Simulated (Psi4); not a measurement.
**TeCl2 (SMILES Cl[Te]Cl) at HF/def2-TZVPP (core potential, sweep point 4)**

What is the vertical electron affinity of TeCl2 at HF/def2-TZVPP (core potential, sweep point 4)? 

The calculation is run with Psi4 1.11.

## 1. The system as given

The species is TeCl2 (3 atoms), meant as a singlet with charge 0. SMILES: `Cl[Te]Cl`. The shape comes from GFN2-xTB, which is rough for such elements, and wasn't checked as a minimum.

Bond lengths: Te1–Cl2 2.328 Å, Te1–Cl3 2.328 Å. Angles: Cl2–Te1–Cl3 96.2°.

## 2. The energy at HF/def2-TZVPP (core potential, sweep point 4)

job.dat reads:

```
memory 1600 MB

molecule {
  0 1
  Te     0.005130    -0.007280    -1.036280
  Cl     1.730460    -0.018030     0.526920
  Cl    -1.735590     0.025320     0.509370
  symmetry c1
}

set {
  puream true
  scf_type pk
}

e = energy('scf/def2-TZVPP')
print_variables()
```

Command:

```
$ psi4 -i job.dat -o job.out -n 1
```

job.out:

```text
[...]
    !!!  WARNING: ECP capability is in beta. Please check occupations closely.  !!!
[...]
  Running in c1 symmetry.
[...]
  Nuclear repulsion =  229.590786711664407
[...]
  Multiplicity = 1
[...]
  Nalpha       = 29
  Nbeta        = 29
[...]
    Number of basis functions: 134
[...]
   @RHF iter   1: -1185.94057544436782   -2.09595e+00   4.00096e-03 DIIS/ADIIS
[...]
   @RHF iter   8: -1186.05610823931784   -4.29145e-07   9.71824e-07 DIIS
[...]
    Orbital Energies [Eh]
    ---------------------
    Doubly Occupied:
       1A   -104.847993     2A   -104.847988     3A    -10.575645
       4A    -10.575638     5A     -8.042219     6A     -8.042213
       7A     -8.040879     8A     -8.040873     9A     -8.040679
      10A     -8.040673    11A     -7.196412    12A     -5.168727
      13A     -5.165651    14A     -5.152203    15A     -2.031411
      16A     -2.028995    17A     -2.013720    18A     -2.010356
      19A     -2.007171    20A     -1.120660    21A     -1.087488
      22A     -0.802881    23A     -0.548289    24A     -0.525193
      25A     -0.514148    26A     -0.481164    27A     -0.463419
      28A     -0.460224    29A     -0.336044
[...]
  @RHF Final Energy: -1186.05610823931784
   => Energetics <=
    Nuclear Repulsion Energy =            229.5907867116644070
    One-Electron Energy =               -2194.8757998887540452
    Two-Electron Energy =                 779.2289049377718584
    Total Energy =                      -1186.0561082393178367
[...]
 Multipole Moments:
 ------------------------------------------------------------------------------------
     Multipole            Electronic (a.u.)      Nuclear  (a.u.)        Total (a.u.)
 ------------------------------------------------------------------------------------
 L = 1.  Multiply by 2.5417464519 to convert [e a0] to [Debye]
 Dipole X            :         -0.2072826            0.2027822           -0.0045003
 Dipole Y            :        -41.1614627           40.2504090           -0.9110537
 Dipole Z            :          0.0000029            0.0000000            0.0000029
 Magnitude           :                                                    0.9110648
[...]
```

It took 7.2 s on 1 thread of AMD EPYC 7R43 (Zen 3), shared host; peak memory 0.8 GiB.

## 3. The doublet anion at the same level

job.inp reads:

```
memory 1600 MB

molecule {
  -1 2
  Te     0.005130    -0.007280    -1.036280
  Cl     1.730460    -0.018030     0.526920
  Cl    -1.735590     0.025320     0.509370
  symmetry c1
}

set basis def2-TZVPP
set reference uhf
set puream true
set scf_type pk
set maxiter 150

energy_value = energy('scf')
print_variables()
```

Command:

```
$ psi4 job.inp job.out -n 1
```

job.out:

```text
[...]
    !!!  WARNING: ECP capability is in beta. Please check occupations closely.  !!!
[...]
  Running in c1 symmetry.
[...]
  Nuclear repulsion =  229.590786711664407
[...]
  Multiplicity = 2
[...]
  Nalpha       = 30
  Nbeta        = 29
[...]
    Number of basis functions: 134
[...]
   @UHF iter   1: -1185.81459573859456   -1.96997e+00   5.30355e-03 ADIIS/DIIS
[...]
   @UHF iter  10: -1186.06593317466604   -1.41571e-07   6.06428e-07 DIIS
[...]
   @S^2 Observed:                7.639839377E-01
[...]
    Orbital Energies [Eh]
    ---------------------
    Alpha Occupied:
       1A   -104.622469     2A   -104.622373     3A    -10.352975
       4A    -10.352887     5A     -7.821740     6A     -7.821662
       7A     -7.817810     8A     -7.817718     9A     -7.817648
      10A     -7.817556    11A     -6.944914    12A     -4.916005
      13A     -4.915710    14A     -4.901632    15A     -1.780065
      16A     -1.775476    17A     -1.763571    18A     -1.760147
      19A     -1.757933    20A     -0.914058    21A     -0.884703
      22A     -0.595559    23A     -0.366330    24A     -0.320678
      25A     -0.305903    26A     -0.275948    27A     -0.271698
      28A     -0.257745    29A     -0.117876    30A     -0.040758
    Alpha Virtual:
[...]
  @UHF Final Energy: -1186.06593317466604
   => Energetics <=
    Nuclear Repulsion Energy =            229.5907867116644070
    One-Electron Energy =               -2208.1491123581699867
    Two-Electron Energy =                 792.4923924718395938
    Total Energy =                      -1186.0659331746660428
  UHF NO Occupations:
  HONO-2 :   28  A 1.9987307
  HONO-1 :   29  A 1.9959550
[...]
 Multipole Moments:
 ------------------------------------------------------------------------------------
     Multipole            Electronic (a.u.)      Nuclear  (a.u.)        Total (a.u.)
 ------------------------------------------------------------------------------------
 L = 1.  Multiply by 2.5417464519 to convert [e a0] to [Debye]
 Dipole X            :         -0.2076023            0.2027822           -0.0048200
 Dipole Y            :        -41.1239573           40.2504090           -0.8735483
 Dipole Z            :          0.0000006            0.0000000            0.0000006
 Magnitude           :                                                    0.8735616
[...]
```

Wall time 8.4 s (1 thread of AMD EPYC 7R43 (Zen 3), shared host); peak memory 0.8 GiB.

## 4. Outcome

Level: HF/def2-TZVPP (core potential, sweep point 4).

```
                                         quantity           value
                      singlet TeCl2: total energy  -1186.05611 Eh
                     singlet TeCl2: dipole moment          2.32 D
                       singlet TeCl2: HOMO energy        -9.14 eV
                       singlet TeCl2: LUMO energy         0.53 eV
                     singlet TeCl2: HOMO–LUMO gap         9.67 eV
                      doublet anion: total energy  -1186.06593 Eh
doublet anion: HOMO energy (highest over α and β)        -1.11 eV
 doublet anion: LUMO energy (lowest over α and β)         6.17 eV
                              doublet anion: ⟨S²⟩           0.764
vertical electron affinity (to the doublet anion)        0.267 eV
```

**Reading.** At fixed nuclei the extra electron is bound by 0.27 eV (6.2 kcal/mol). The basis has no diffuse functions, so the error can be as large as this value.
